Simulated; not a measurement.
# BeZnSe2: what a guessed cell relaxes into

The task: take a trial cell of BeZnSe2 to zero force and stress.

Program: an electronic-structure code. Level of theory: DFT PBE, scalar-relativistic, plane waves, PAW. These are calculated values, not measurements.

**1. The starting structure**

Symmetry: P4/nmm, No. 129, tetragonal system. The conventional cell has a = 3.796 Å, b = 3.796 Å, c = 9.647 Å, α = 90.00°, β = 90.00°, γ = 90.00°. Around Be (site symmetry -4m2) lie 4 Se at 2.45 Å and 4 Be at 2.68 Å. Zn (site symmetry 4mm) is surrounded by 8 Se at 2.86 to 2.98 Å and 4 Be at 3.16 Å. Se (site symmetry -4m2) has 4 Se at 2.68 Å and 4 Zn at 2.98 Å as nearest neighbours. Se (site symmetry 4mm) is surrounded by 4 Be at 2.45 Å and 4 Zn at 2.86 Å.

As a file:

```cif
data_structure
_symmetry_space_group_name_H-M 'P 1'
_symmetry_Int_Tables_number 1
_cell_length_a 3.7959
_cell_length_b 3.7959
_cell_length_c 9.6468
_cell_angle_alpha 90.000
_cell_angle_beta 90.000
_cell_angle_gamma 90.000
_cell_volume 139.00
loop_
_atom_site_label
_atom_site_type_symbol
_atom_site_fract_x
_atom_site_fract_y
_atom_site_fract_z
_atom_site_occupancy
Be1 Be 0.00000 0.00000 0.50000 1
Be2 Be 0.50000 0.50000 0.50000 1
Zn1 Zn 0.50000 0.00000 0.23757 1
Zn2 Zn 0.00000 0.50000 0.76243 1
Se1 Se 0.00000 0.00000 0.00000 1
Se2 Se 0.50000 0.50000 0.00000 1
Se3 Se 0.00000 0.50000 0.33914 1
Se4 Se 0.50000 0.00000 0.66086 1
```

The cell is invented: species swapped into a database cell of YCuAs2 (P4/nmm, No. 129), with Zn on the Y sites, Be on the Cu sites and Se on the As sites. Its size is a rough estimate.

**2. Probe: one point on a coarse mesh**

input.yaml reads:

```yaml
crystal:
  lattice:
    - [3.79586408, 0.0, 0.0]
    - [0.0, 3.79586408, 0.0]
    - [0.0, 0.0, 9.64684445]
  atoms:
    - { symbol: Be, position: [0.0, 0.0, 0.5] }
    - { symbol: Be, position: [0.5, 0.5, 0.5] }
    - { symbol: Zn, position: [0.5, 0.0, 0.23757] }
    - { symbol: Zn, position: [0.0, 0.5, 0.76243] }
    - { symbol: Se, position: [0.0, 0.0, 0.0] }
    - { symbol: Se, position: [0.5, 0.5, 0.0] }
    - { symbol: Se, position: [0.0, 0.5, 0.33914] }
    - { symbol: Se, position: [0.5, 0.0, 0.66086] }
basis:
  ecutwfc: 420
kpoints:
  mp_grid: { grid: [4, 4, 2] }
hamiltonian:
  xc: pbe
scf:
  occupations: { method: gaussian, width: 0.1 }
  lower_state_search: "off"
output:
  forces: true
  stress: true
  eigenvalues: true
```

On the command line:

```
> dft run input.yaml --threads 1 --pin off --max-ram 2560MiB --backend cpu --events-out ev --progress --plain --runs-dir out
```

Standard output, cut to the lines that bear on the results:

```text
Warning: RAYON_NUM_THREADS=1 ignored (pool sized by the plan → 1); use --threads N
[...]
Pseudopotentials: kind: paw
Pseudopotential: Be, paw, valence charge 2, recommended cutoff 420 eV (normal), Be.paw
Pseudopotential: Zn, paw, valence charge 12, recommended cutoff 420 eV (normal), Zn.paw
Pseudopotential: Se, paw, valence charge 16, recommended cutoff 420 eV (normal), Se.paw
Functional definition: PBE
[...]
Crystal: 8 atoms, lattice volume = 138.997 Å³
Basis set: ecut = 420 eV, 2713 PW (Γ), exchange–correlation on 54×54×144 points (8 copies of the dense FFT grid, shifted against one another)
Bands: 56, of which v1, the nominal top of the filled ones, is band 46 counted from 1 (45 counted from 0)
[...]
Entropy (-TS):   -0.016720 eV (-2.090 meV/atom)
Fermi energy:    10.361281 eV
[...]
--- Forces (eV/Å), atoms counted from 1 ---
  atom   1  Be    -0.00000000     0.00000000    -0.00000000
  atom   2  Be     0.00000000     0.00000000     0.00000000
  atom   3  Zn     0.00000000     0.00000000    -0.17237231
  atom   4  Zn    -0.00000000     0.00000000     0.17237231
  atom   5  Se     0.00000000     0.00000000    -0.00000000
  atom   6  Se     0.00000000     0.00000000     0.00000000
  atom   7  Se     0.00000000     0.00000000     2.21323884
  atom   8  Se    -0.00000000     0.00000000    -2.21323884
[...]
--- Stress (GPa, compression-positive) ---
        5.716704      -0.000000      -0.000000
       -0.000000       5.716704       0.000000
       -0.000000       0.000000      -3.034753
  P = ⅓ Tr σ = 2.7996 GPa (27.996 kbar)
--- Band table (eV; the first three rows and the last of 12) ---
[...]
```

It took 6.1 s on 1 thread of Intel Xeon Platinum 8488C (Sapphire Rapids), shared host; peak memory 0.49 GiB.

From the probe: pressure 2.8 GPa, largest force 2.21 eV/Å, gap on this mesh none (metal). A guess like this is first relaxed loosely on the coarse mesh.

(Continued in part 2 of 4.)
